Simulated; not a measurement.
**AlC5: one candidate of a structure search**

Aim: relax a trial structure of AlC5 and see where it ends.

Method: DFT PBE, scalar-relativistic, plane waves, PAW.

## (1) The system as given

Symmetry: I4/mmm, No. 139, tetragonal system. The conventional cell has a = 5.006 Å, b = 5.006 Å, c = 7.753 Å, α = 90.00°, β = 90.00°, γ = 90.00°. Around Al (site symmetry 4/mmm) lie 4 C at 2.16 Å. C (site symmetry m2m) is surrounded by 3 C at 1.38 to 1.95 Å and 1 Al at 2.16 Å. C (site symmetry 4/mmm) is surrounded by 4 C at 1.38 Å.

As a file:

```xyz
6
Lattice="-2.5030 2.5030 3.8764 2.5030 -2.5030 3.8764 2.5030 2.5030 -3.8764" Properties=species:S:1:pos:R:3 pbc="T T T"
Al    0.0000    0.0000    3.8764
C     0.9758    0.9758    0.0000
C     1.5273    1.5273    3.8764
C     1.5273   -1.5273    3.8764
C    -1.5273    1.5273    3.8764
C     0.0000    0.0000    0.0000
```

The cell is invented: random cell by space group and Wyckoff sites (I4/mmm, No. 139). The dimensions are guesses.

## (2) Probe: one point on a coarse mesh

Contents of input.yaml:

```yaml
crystal:
  lattice:
    - [-2.50302622, 2.50302622, 3.87637323]
    - [2.50302622, -2.50302622, 3.87637323]
    - [2.50302622, 2.50302622, -3.87637323]
  atoms:
    - { symbol: Al, position: [0.5, 0.5, 0.0] }
    - { symbol: C, position: [0.19491703, 0.19491703, 0.38983406] }
    - { symbol: C, position: [0.80508297, 0.80508297, 0.61016594] }
    - { symbol: C, position: [0.19491703, 0.80508297, 0.0] }
    - { symbol: C, position: [0.80508297, 0.19491703, 0.0] }
    - { symbol: C, position: [0.0, 0.0, 0.0] }
basis:
  ecutwfc: 420
kpoints:
  mp_grid: { grid: [6, 6, 6] }
hamiltonian:
  xc: pbe
scf:
  occupations: { method: gaussian, width: 0.1 }
  lower_state_search: "off"
output:
  forces: true
  stress: true
  eigenvalues: true
```

Launch:

```
dft run input.yaml --threads 1 --pin off --max-ram 2560MiB --backend cpu --events-out ev --progress --plain --runs-dir out
```

What it wrote:

```text
[... 33 lines left out ...]
SCF 1 converged in 7 iterations: F = -1776.721853 eV  dr2 = 1.17e-9
SCF converged after 7 iterations
Free energy (F): -1776.721853 eV
Harris-Foulkes:  -1776.721853 eV  (|F-HF|=3.30e-9)
Internal energy: -1776.712761 eV  (E = F + TS)
E sigma→0 (E₀):  -1776.717307 eV
Entropy (-TS):   -0.009092 eV (-1.515 meV/atom)
Fermi energy:    3.174223 eV
--- Per-component energies (eV) ---
  E_band       = -108.666524
  E_kinetic    = 444.780232
  E_local      = -1051.477752  (includes V_loc(G=0)·N_el)
  E_nonlocal   = 147.932553
  E_hartree    = 347.585485
  E_xc         = -270.016566
  E_vxc        = -313.046260  (∫ρ·V_xc dr)
  E_paw        = -959.447898  (= ΣΔE_a)
  E_vpaw       = -32.026140  (= ΣTr[D̂ρ^β])
  E_aug_tail   = 0.000027  (compensation charges beyond the density's cutoff)
  E_ewald      = -436.068842
  E_smearing   = -0.009092  (= −TS)
  E_closure    = 0.000000  (closes the sum)
  Σ components = -1776.721853   (vs F -1776.721853, Δ=0.00e0)
--- Forces (eV/Å), atoms counted from 1 ---
  atom   1  Al     0.00000000    -0.00000000     0.00000000
  atom   2  C      1.99153551     1.99153551     0.00000000
  atom   3  C     -1.99153551    -1.99153551     0.00000000
  atom   4  C     -1.99153551     1.99153551     0.00000000
  atom   5  C      1.99153551    -1.99153551     0.00000000
  atom   6  C     -0.00000000    -0.00000000     0.00000000
  max |Σ_I F_I| component: 4.44e-16 eV/Å
--- Stress (GPa, compression-positive) ---
       -6.313782       0.000000       0.000000
        0.000000      -6.313782      -0.000000
       -0.000000      -0.000000       0.013871
  P = ⅓ Tr σ = -4.2046 GPa (-42.046 kbar)
--- Band table (eV; the first three rows and the last of 30) ---
  k-point 0: bands = ["-17.0292", "-11.2868", "-11.2868", "-6.0218", "-3.6719", "-3.2427", "-2.5871", "-2.5871", "-2.3128", "1.7126", "1.7126", "4.4286", "4.6163", "4.6752", "4.6752", "5.1756", "6.0539"]
  k-point 1: bands = ["-17.0107", "-11.3549", "-11.3272", "-5.7004", "-4.0011", "-3.6792", "-2.8380", "-2.0196", "-1.7006", "1.5765", "1.5904", "4.0827", "4.2764", "4.7622", "4.9881", "5.3130", "5.9060"]
  k-point 2: bands = ["-16.9747", "-11.4549", "-11.4062", "-5.6974", "-3.8532", "-3.7051", "-2.8185", "-1.8184", "-1.0304", "1.3659", "1.7256", "2.9878", "3.7568", "3.8892", "4.3730", "6.8899", "7.0284"]
  k-point 29: bands = ["-17.0065", "-11.3159", "-11.3159", "-5.8318", "-4.1687", "-3.1306", "-2.7111", "-2.7111", "-2.4420", "2.4941", "2.4941", "3.7919", "4.5084", "4.6688", "4.7576", "4.7576", "6.0363"]
```

It took 3.4 s on 1 thread of Arm Neoverse V1, shared host; peak memory 0.34 GiB.

Read-out: pressure -4.2 GPa, largest force 2.82 eV/Å, gap on this mesh none (metal). A guess like this is first relaxed loosely on the coarse mesh.

## (3) Spin check on a coarse mesh

Contents of input.yaml:

```yaml
crystal:
  lattice:
    - [-2.50302622, 2.50302622, 3.87637323]
    - [2.50302622, -2.50302622, 3.87637323]
    - [2.50302622, 2.50302622, -3.87637323]
  atoms:
    - { symbol: Al, position: [0.5, 0.5, 0.0] }
    - { symbol: C, position: [0.19491703, 0.19491703, 0.38983406], spin: 1.0 }
    - { symbol: C, position: [0.80508297, 0.80508297, 0.61016594], spin: 1.0 }
    - { symbol: C, position: [0.19491703, 0.80508297, 0.0], spin: 1.0 }
    - { symbol: C, position: [0.80508297, 0.19491703, 0.0], spin: 1.0 }
    - { symbol: C, position: [0.0, 0.0, 0.0], spin: 1.0 }
basis:
  ecutwfc: 420
kpoints:
  mp_grid: { grid: [6, 6, 6] }
hamiltonian:
  xc: pbe
scf:
  occupations: { method: gaussian, width: 0.1 }
  lower_state_search: "off"
output:
  forces: true
  stress: true
  eigenvalues: true
  populations: true
magnetization:
  spin_polarized: true
```

Launch:

```
dft run input.yaml --threads 1 --pin off --max-ram 2560MiB --backend cpu --events-out ev --progress --plain --runs-dir out
```

What it wrote, cut to the lines that bear on the results:

```text
[...]
SCF converged after 16 iterations
Magnetization: -0.0000 μB (11.5000 up, 11.5000 down)
Absolute magnetization: 0.0000 μB (∫|ρ↑−ρ↓|, with the PAW one-centre terms)
Spin contamination: 0.0000 ħ² per cell (⟨S²⟩ above its minimum at these occupations)
[...]
--- Löwdin populations: 6 sites ---
  site symbol       q [e]    m [muB]
     0     Al      2.1982    -0.0000
     1      C      4.1650    -0.0000
     2      C      4.1650    -0.0000
     3      C      4.1650    -0.0000
     4      C      4.1650    -0.0000
     5      C      3.8569     0.0000
  spilling = 0.012389 (of n_electrons = 23.000000)
```

Run time: 14 s. Hardware: 1 thread of Arm Neoverse V1, shared host; peak memory 0.38 GiB.

By site:

| atom | Löwdin electrons |
| --- | --- |
| Al1 | 2.20 |
| C2 | 4.17 |
| C3 | 4.17 |
| C4 | 4.17 |
| C5 | 4.17 |
| C6 | 3.86 |

The Löwdin counts miss 0.29 of the 23 electrons, which the atomic orbitals do not span, so they are no charges.

The same cell is solved with trial moments on C. The largest site moment that stays is 0.00 μB and the cell's total 0.00 μB. The workflow keeps spin only above 0.25 μB on a site, so the next run goes without spin.

(Continued in part 2 of 3.)
